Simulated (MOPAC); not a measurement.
# CH5GaS2 (SMILES SS[CH2][GaH2]): a chain of runs

We compute a geometry optimisation (singlet CH5GaS2, PM7), then a single-point energy (triplet C, PM7), then the energy (doublet Ga, PM7), then a single-point energy (doublet H, PM7), then the energy (triplet S, PM7) of CH5GaS2 and its partners. 

The results are computed with MOPAC 23.2.5.

8 further runs of the same task are left out: 5 that didn't finish, 3 set aside as unsound or not needed.

## 1. Starting point

CH5GaS2: 9 atoms, total charge 0, spin state singlet. SMILES: `SS[CH2][GaH2]`. Geometry: a GFN2-xTB relaxation, a rough one for these elements and not checked as a minimum. This is one conformer, not always the lowest. The run starts from this shape.

Bond lengths: S1–S2 2.067 Å, S2–C3 1.830 Å, S1–Ga4 2.577 Å, C3–Ga4 2.054 Å, S1–H5 1.348 Å, C3–H6 1.095 Å, C3–H7 1.097 Å, Ga4–H8 1.552 Å, Ga4–H9 1.560 Å. Some angles: S1–S2–C3 100.3°, S2–S1–Ga4 78.6°, S2–C3–Ga4 99.5°, S1–Ga4–C3 79.7°, S2–S1–H5 99.2°, Ga4–S1–H5 97.1°, S2–C3–H6 106.2°, S2–C3–H7 106.9°, Ga4–C3–H6 117.2°, Ga4–C3–H7 117.5°.

## 2. A geometry optimisation at PM7 (run 1)

job.mop reads:

```
PM7 DISP CYCLES=200 GNORM=0.1 CHARGE=0 AUX(PRECISION=6) T=10M THREADS=1

SS[CH2][GaH2]
S -1.222340 1 0.650890 1 -1.385840 1
S 0.841750 1 0.745900 1 -1.428310 1
C 1.236670 1 -0.027380 1 0.183020 1
Ga -0.604680 1 -0.814100 1 0.642700 1
H -1.476900 1 1.783920 1 -0.700390 1
H 2.050360 1 -0.734970 1 -0.008450 1
H 1.624020 1 0.767770 1 0.832180 1
H -0.967890 1 -2.230020 1 0.120890 1
H -1.480980 1 -0.142010 1 1.744200 1
```

Command:

```console
$ mopac job.mop
```

job.out:

```text
MOPAC v23.2.5
PM7 CALCULATION RESULTS

 *  PM7        - The PM7 Hamiltonian to be used
 *
 *
 *
 *                 CHARGE ON SYSTEM = 0
 *
 *
 *
 *  THREADS=1  - MULTI-THREADING NOT USED
 *  CYCLES=    - DO A MAXIMUM OF 200 STEPS
 *  GNORM      - EXIT WHEN GRADIENT NORM DROPS BELOW 0.100
 *  AUX        - OUTPUT AUXILIARY INFORMATION
 *  DISP       - PRINT DISPERSION AND HYDROGEN BOND ENERGIES
PM7 DISP CYCLES=200 GNORM=0.1 CHARGE=0 AUX(PRECISION=6) T=10M THREADS=1

 SS[CH2][GaH2]
   ATOM   CHEMICAL          X               Y               Z
  NUMBER   SYMBOL      (ANGSTROMS)     (ANGSTROMS)     (ANGSTROMS)

     1       S         -1.22234000  *   0.65089000  *  -1.38584000  *
     2       S          0.84175000  *   0.74590000  *  -1.42831000  *
     3       C          1.23667000  *  -0.02738000  *   0.18302000  *
     4      Ga         -0.60468000  *  -0.81410000  *   0.64270000  *
     5       H         -1.47690000  *   1.78392000  *  -0.70039000  *
     6       H          2.05036000  *  -0.73497000  *  -0.00845000  *
     7       H          1.62402000  *   0.76777000  *   0.83218000  *
     8       H         -0.96789000  *  -2.23002000  *   0.12089000  *
     9       H         -1.48098000  *  -0.14201000  *   1.74420000  *

          CARTESIAN COORDINATES

    NO.       ATOM           X           Y           Z

     1         S         -1.2223      0.6509     -1.3858
     2         S          0.8418      0.7459     -1.4283
     3         C          1.2367     -0.0274      0.1830
     4        Ga         -0.6047     -0.8141      0.6427
     5         H         -1.4769      1.7839     -0.7004
     6         H          2.0504     -0.7350     -0.0084
     7         H          1.6240      0.7678      0.8322
     8         H         -0.9679     -2.2300      0.1209
     9         H         -1.4810     -0.1420      1.7442

           Empirical Formula: C H5 S2 Ga  =     9 atoms

      MOLECULAR POINT GROUP   :   C1

      RHF CALCULATION, NO. OF DOUBLY OCCUPIED LEVELS = 12

          Geometry optimization using EF

          DIAGONAL MATRIX USED AS START HESSIAN

 CYCLE:     1 TIME:   0.008 TIME LEFT: 10.00M  GRAD.:    47.852 HEAT:  5.848341
 CYCLE:     2 TIME:   0.012 TIME LEFT: 10.00M  GRAD.:    30.791 HEAT:  4.005342
 CYCLE:     3 TIME:   0.004 TIME LEFT: 10.00M  GRAD.:    42.671 HEAT:  3.452622
 CYCLE:     4 TIME:   0.008 TIME LEFT: 10.00M  GRAD.:    23.534 HEAT:  2.433493
 CYCLE:     5 TIME:   0.008 TIME LEFT: 10.00M  GRAD.:    18.143 HEAT:  1.707534
 CYCLE:     6 TIME:   0.004 TIME LEFT: 10.00M  GRAD.:    19.402 HEAT: 0.8968476
 CYCLE:     7 TIME:   0.004 TIME LEFT: 10.00M  GRAD.:    13.414 HEAT: 0.4997375
 CYCLE:     8 TIME:   0.008 TIME LEFT: 10.00M  GRAD.:    10.619 HEAT: 0.2540711
 CYCLE:     9 TIME:   0.008 TIME LEFT: 10.00M  GRAD.:     7.917 HEAT: 0.1595511
 CYCLE:    10 TIME:   0.004 TIME LEFT: 10.00M  GRAD.:     5.572 HEAT: 0.8307551E-01
 CYCLE:    11 TIME:   0.008 TIME LEFT: 10.00M  GRAD.:     4.768 HEAT: 0.3044359E-01
 CYCLE:    12 TIME:   0.008 TIME LEFT: 10.00M  GRAD.:     4.714 HEAT: 0.9879829E-02
 CYCLE:    13 TIME:   0.004 TIME LEFT: 10.00M  GRAD.:     2.629 HEAT:-0.1104958E-01
 CYCLE:    14 TIME:   0.008 TIME LEFT: 10.00M  GRAD.:     1.863 HEAT:-0.2573044E-01
 CYCLE:    15 TIME:   0.004 TIME LEFT: 10.00M  GRAD.:     1.794 HEAT:-0.3179538E-01
 CYCLE:    16 TIME:   0.004 TIME LEFT: 10.00M  GRAD.:     1.454 HEAT:-0.4146284E-01
 CYCLE:    17 TIME:   0.012 TIME LEFT: 10.00M  GRAD.:     1.121 HEAT:-0.4383427E-01
 CYCLE:    18 TIME:   0.004 TIME LEFT: 10.00M  GRAD.:     1.133 HEAT:-0.4685449E-01
 CYCLE:    19 TIME:   0.008 TIME LEFT: 10.00M  GRAD.:     1.217 HEAT:-0.4922886E-01
 CYCLE:    20 TIME:   0.004 TIME LEFT: 10.00M  GRAD.:     1.456 HEAT:-0.5617594E-01
 CYCLE:    21 TIME:   0.008 TIME LEFT: 10.00M  GRAD.:     1.142 HEAT:-0.5870184E-01
 CYCLE:    22 TIME:   0.004 TIME LEFT: 10.00M  GRAD.:     2.080 HEAT:-0.6263955E-01
 CYCLE:    23 TIME:   0.004 TIME LEFT: 10.00M  GRAD.:     1.259 HEAT:-0.6609616E-01
 CYCLE:    24 TIME:   0.008 TIME LEFT: 10.00M  GRAD.:     0.513 HEAT:-0.6976462E-01
 CYCLE:    25 TIME:   0.008 TIME LEFT: 10.00M  GRAD.:     0.571 HEAT:-0.7274469E-01
 CYCLE:    26 TIME:   0.008 TIME LEFT: 10.00M  GRAD.:     0.591 HEAT:-0.7531645E-01
 CYCLE:    27 TIME:   0.004 TIME LEFT: 10.00M  GRAD.:     0.574 HEAT:-0.7635022E-01
 CYCLE:    28 TIME:   0.008 TIME LEFT: 10.00M  GRAD.:     0.513 HEAT:-0.7787210E-01
 CYCLE:    29 TIME:   0.008 TIME LEFT: 10.00M  GRAD.:     0.614 HEAT:-0.8045316E-01
 CYCLE:    30 TIME:   0.004 TIME LEFT: 10.00M  GRAD.:     0.481 HEAT:-0.8148278E-01
 CYCLE:    31 TIME:   0.008 TIME LEFT: 10.00M  GRAD.:     0.358 HEAT:-0.8242669E-01
 CYCLE:    32 TIME:   0.004 TIME LEFT: 10.00M  GRAD.:     0.255 HEAT:-0.8267748E-01
 CYCLE:    33 TIME:   0.008 TIME LEFT: 10.00M  GRAD.:     0.213 HEAT:-0.8285109E-01
 CYCLE:    34 TIME:   0.004 TIME LEFT: 10.00M  GRAD.:     0.221 HEAT:-0.8299614E-01
 CYCLE:    35 TIME:   0.008 TIME LEFT: 10.00M  GRAD.:     0.232 HEAT:-0.8309633E-01
 CYCLE:    36 TIME:   0.004 TIME LEFT: 10.00M  GRAD.:     0.272 HEAT:-0.8316065E-01
 CYCLE:    37 TIME:   0.008 TIME LEFT: 10.00M  GRAD.:     0.220 HEAT:-0.8334913E-01
 CYCLE:    38 TIME:   0.004 TIME LEFT: 10.00M  GRAD.:     0.205 HEAT:-0.8353991E-01
 CYCLE:    39 TIME:   0.004 TIME LEFT: 10.00M  GRAD.:     0.192 HEAT:-0.8361673E-01
 CYCLE:    40 TIME:   0.008 TIME LEFT: 10.00M  GRAD.:     0.197 HEAT:-0.8370671E-01
 CYCLE:    41 TIME:   0.004 TIME LEFT: 10.00M  GRAD.:     0.160 HEAT:-0.8380820E-01
 CYCLE:    42 TIME:   0.008 TIME LEFT: 10.00M  GRAD.:     0.145 HEAT:-0.8388586E-01
 CYCLE:    43 TIME:   0.004 TIME LEFT: 10.00M  GRAD.:     0.133 HEAT:-0.8393901E-01
 CYCLE:    44 TIME:   0.004 TIME LEFT: 10.00M  GRAD.:     0.131 HEAT:-0.8395874E-01
 CYCLE:    45 TIME:   0.008 TIME LEFT: 10.00M  GRAD.:     0.127 HEAT:-0.8403175E-01
 CYCLE:    46 TIME:   0.004 TIME LEFT: 10.00M  GRAD.:     0.096 HEAT:-0.8404908E-01

     GRADIENT =  0.09591 IS LESS THAN CUTOFF =  0.10000

 -------------------------------------------------------------------------------
 PM7 DISP CYCLES=200 GNORM=0.1 CHARGE=0 AUX(PRECISION=6) T=10M THREADS=1

 SS[CH2][GaH2]

     GEOMETRY OPTIMISED USING EIGENVECTOR FOLLOWING (EF).
     SCF FIELD WAS ACHIEVED

                              PM7 CALCULATION

          FINAL HEAT OF FORMATION =         -0.08405 KCAL/MOL =      -0.35166 KJ/MOL

          TOTAL ENERGY            =     -13927.17779 KCAL/MOL = ELECTRONIC ENERGY + CORE-CORE REPULSION
          ENERGY OF ATOMS         =      13927.44325 KCAL/MOL
                              SUM =          0.26547 KCAL/MOL
          DISPERSION ENERGY       =         -0.34952 KCAL/MOL
                              SUM =         -0.08405 KCAL/MOL = FINAL HEAT OF FORMATION

          TOTAL ENERGY            =       -603.93959 EV
          ELECTRONIC ENERGY       =      -1845.20701 EV
          CORE-CORE REPULSION     =       1241.26742 EV
          COSMO AREA              =        130.34 SQUARE ANGSTROMS
          COSMO VOLUME            =        122.96 CUBIC ANGSTROMS

          GRADIENT NORM           =          0.09591          =       0.03197 PER ATOM
          IONIZATION POTENTIAL    =          8.868339 EV
          HOMO LUMO ENERGIES (EV) =         -8.868 -1.133
          NO. OF FILLED LEVELS    =         12
          MOLECULAR WEIGHT        =        150.9055         POINT GROUP:  C1

          MOLECULAR DIMENSIONS (Angstroms)

            Atom       Atom       Distance
            H     6    H     5     4.60665
            H     9    S     2     3.96733
            H     7    H     8     3.58560

          SCF CALCULATIONS        =         48

          WALL-CLOCK TIME         =      0.297 SECONDS
          COMPUTATION TIME        =      0.218 SECONDS

   ATOM   CHEMICAL          X               Y               Z
  NUMBER   SYMBOL      (ANGSTROMS)     (ANGSTROMS)     (ANGSTROMS)

     1       S         -1.19977551  *   0.70382999  *  -1.45686384  *
     2       S          0.83480225  *   0.79959835  *  -1.40001424  *
     3       C          1.19230837  *  -0.04421105  *   0.12066336  *
     4      Ga         -0.58800567  *  -0.85676774  *   0.70794367  *
     5       H         -1.66093051  *   1.87914679  *  -1.00823619  *
     6       H          1.91134538  *  -0.85707252  *  -0.02175170  *
     7       H          1.57438430  *   0.61504605  *   0.90345715  *
     8       H         -0.86585700  *  -2.26298847  *   0.17732240  *
     9       H         -1.28396581  *  -0.11786308  *   1.85118742  *

                             CARTESIAN COORDINATES

   1    S       -1.199775510     0.703829985    -1.456863841
   2    S        0.834802255     0.799598346    -1.400014237
   3    C        1.192308367    -0.044211049     0.120663356
   4   Ga       -0.588005671    -0.856767739     0.707943667
   5    H       -1.660930513     1.879146793    -1.008236186
   6    H        1.911345378    -0.857072523    -0.021751697
   7    H        1.574384297     0.615046051     0.903457153
   8    H       -0.865857003    -2.262988472     0.177322401
   9    H       -1.283965808    -0.117863078     1.851187424

           Empirical Formula: C H5 S2 Ga  =     9 atoms

      MOLECULAR POINT GROUP   :   C1

                  EIGENVALUES
 -29.49607 -24.72902 -21.23181 -18.12038 -14.53799 -13.82737 -12.78387 -11.52007
 -11.16880  -9.94801  -9.51503  -8.86834  -1.13250  -0.74408  -0.20525   0.02660
   0.11096   0.20185   0.34056   0.77885   0.91679   0.97603   1.04909   1.20902
   2.20524   2.70053   3.09247   3.56573   5.31375   5.61794   6.51939

              NET ATOMIC CHARGES AND DIPOLE CONTRIBUTIONS

  ATOM NO.   TYPE          CHARGE      No. of ELECS.   s-Pop       p-Pop       d-Pop
    1          S          -0.259169        6.2592     1.88032     4.18649     0.19236
    2          S           0.102395        5.8976     1.90257     3.85839     0.13664
    3          C          -0.632214        4.6322     1.09882     3.53339
    4         Ga           0.231275        2.7687     1.16416     1.60457
    5          H           0.168383        0.8316     0.83162
    6          H           0.173728        0.8263     0.82627
    7          H           0.167525        0.8325     0.83248
    8          H           0.028497        0.9715     0.97150
    9          H           0.019581        0.9804     0.98042
 DIPOLE           X         Y         Z       TOTAL
 POINT-CHG.    -1.091    -0.322     1.637     1.993
 HYBRID         0.750     0.589     0.249     0.986
 SUM           -0.341     0.268     1.886     1.935

          ATOMIC ORBITAL ELECTRON POPULATIONS

     Atom    s        px        py        pz      x^2-y^2     xz        z^2       yz        xy
    1  S   1.88032   1.08402   1.28667   1.81580   0.03942   0.01793   0.02511   0.03268   0.07722
    2  S   1.90257   0.88803   1.71395   1.25641   0.03564   0.03065   0.03075   0.02846   0.01115
    3  C   1.09882   1.28816   1.17451   1.07071
    4 Ga   1.16416   0.44837   0.70036   0.45584
    5  H   0.83162
    6  H   0.82627
    7  H   0.83248
    8  H   0.97150
    9  H   0.98042

 *                    *
 * JOB ENDED NORMALLY *
 *                    *

 TOTAL JOB TIME:             0.30 SECONDS

 == MOPAC DONE ==
```

Wall time 0.32 s (1 thread of Arm Neoverse N1, shared host).

Steps, from the record of the run:

| step | energy from the first frame kept (eV) | largest force (eV/Å) |
| --- | --- | --- |
| 0 | 0.0000 | 1.2301 |
| 2 | -0.1039 | 1.1003 |
| 4 | -0.1796 | 0.3584 |
| 6 | -0.2319 | 0.4519 |
| 8 | -0.2467 | 0.1809 |
| 10 | -0.2523 | 0.1020 |
| 12 | -0.2541 | 0.0653 |
| 14 | -0.2550 | 0.0469 |
| 16 | -0.2555 | 0.0217 |
| 18 | -0.2557 | 0.0335 |
| 20 | -0.2562 | 0.0246 |
| 22 | -0.2565 | 0.0367 |
| 24 | -0.2568 | 0.0137 |
| 26 | -0.2569 | 0.0180 |
| 28 | -0.2571 | 0.0130 |
| 30 | -0.2572 | 0.0084 |
| 32 | -0.2572 | 0.0051 |
| 34 | -0.2572 | 0.0054 |
| 36 | -0.2572 | 0.0056 |
| 38 | -0.2572 | 0.0038 |
| 40 | -0.2572 | 0.0038 |
| 42 | -0.2572 | 0.0032 |
| 44 | -0.2573 | 0.0024 |
| 45 | -0.2573 | 0.0024 |

After the run. Bond lengths: S1–S2 2.038 Å, S2–C3 1.775 Å, C3–Ga4 2.043 Å, S1–H5 1.340 Å, C3–H6 1.095 Å, C3–H7 1.092 Å, Ga4–H8 1.528 Å, Ga4–H9 1.529 Å. Some angles: S1–S2–C3 101.7°, S2–C3–Ga4 105.1°, S2–S1–H5 107.0°, S2–C3–H6 111.9°, S2–C3–H7 113.4°, Ga4–C3–H6 108.3°, Ga4–C3–H7 109.8°, C3–Ga4–H8 115.1°, C3–Ga4–H9 114.8°, H6–C3–H7 108.2°.

## 3. The C atom: the energy at PM7 (run 2)

mol.mop reads:

```
CHARGE=0 DISP UHF TRIPLET 1SCF PM7 AUX(PRECISION=6) THREADS=1
job C

C 0.000000 1 0.000000 1 0.000000 1
```

Run the same way, it converges to -4.25155 Eh (log not shown).

## 4. The Ga atom: a single-point energy at PM7 (run 3)

input.mop reads:

```
PM7 DISP 1SCF UHF DOUBLET THREADS=1 AUX(PRECISION=6)
Ga

Ga 0.000000 1 0.000000 1 0.000000 1
```

Run the same way, it converges to -2.10501 Eh (log not shown).

## 5. The H atom: a single-point energy at PM7 (run 4)

job.mop reads:

```
PM7 1SCF DISP DOUBLET AUX(PRECISION=6) THREADS=1
H energy

H      0.000000 1     0.000000 1     0.000000 1
```

Run the same way, it converges to -0.40682 Eh (log not shown).

## 6. The S atom: the energy at PM7 (run 5)

calc.mop reads:

```
pm7 triplet disp 1scf uhf aux(precision=9) threads=1
S charge 0

S      0.000000 +1     0.000000 +1     0.000000 +1
```

Run the same way, it converges to -6.40095 Eh (log not shown).

## 7. What came out

```
                           quantity           value
run 1, PM7: total energy at the end    -22.19437 Eh
          run 1, PM7: dipole moment          1.94 D
            run 1, PM7: HOMO energy        -8.87 eV
            run 1, PM7: LUMO energy        -1.13 eV
          run 1, PM7: HOMO–LUMO gap         7.74 eV
      run 1, PM7: dispersion energy    -1.46 kJ/mol
      run 1, PM7: heat of formation   -0.1 kcal/mol
               C atom: total energy     -4.25155 Eh
              C atom: dipole moment          0.00 D
 C atom: HOMO energy (over α and β)        -8.22 eV
 C atom: LUMO energy (over α and β)         0.63 eV
          C atom: heat of formation  170.9 kcal/mol
                       C atom: ⟨S²⟩           2.000
              Ga atom: total energy     -2.10501 Eh
             Ga atom: dipole moment          0.00 D
Ga atom: HOMO energy (over α and β)        -5.09 eV
Ga atom: LUMO energy (over α and β)         0.39 eV
         Ga atom: heat of formation   65.4 kcal/mol
                      Ga atom: ⟨S²⟩           0.750
               H atom: total energy     -0.40682 Eh
 H atom: HOMO energy (over α and β)       -11.07 eV
          H atom: heat of formation   52.1 kcal/mol
                       H atom: ⟨S²⟩           0.750
               S atom: total energy     -6.40095 Eh
              S atom: dipole moment          0.00 D
 S atom: HOMO energy (over α and β)        -9.31 eV
```

**Reading.** The optimisation (run 1, PM7) took 45 steps and changed the energy by -0.257 eV.
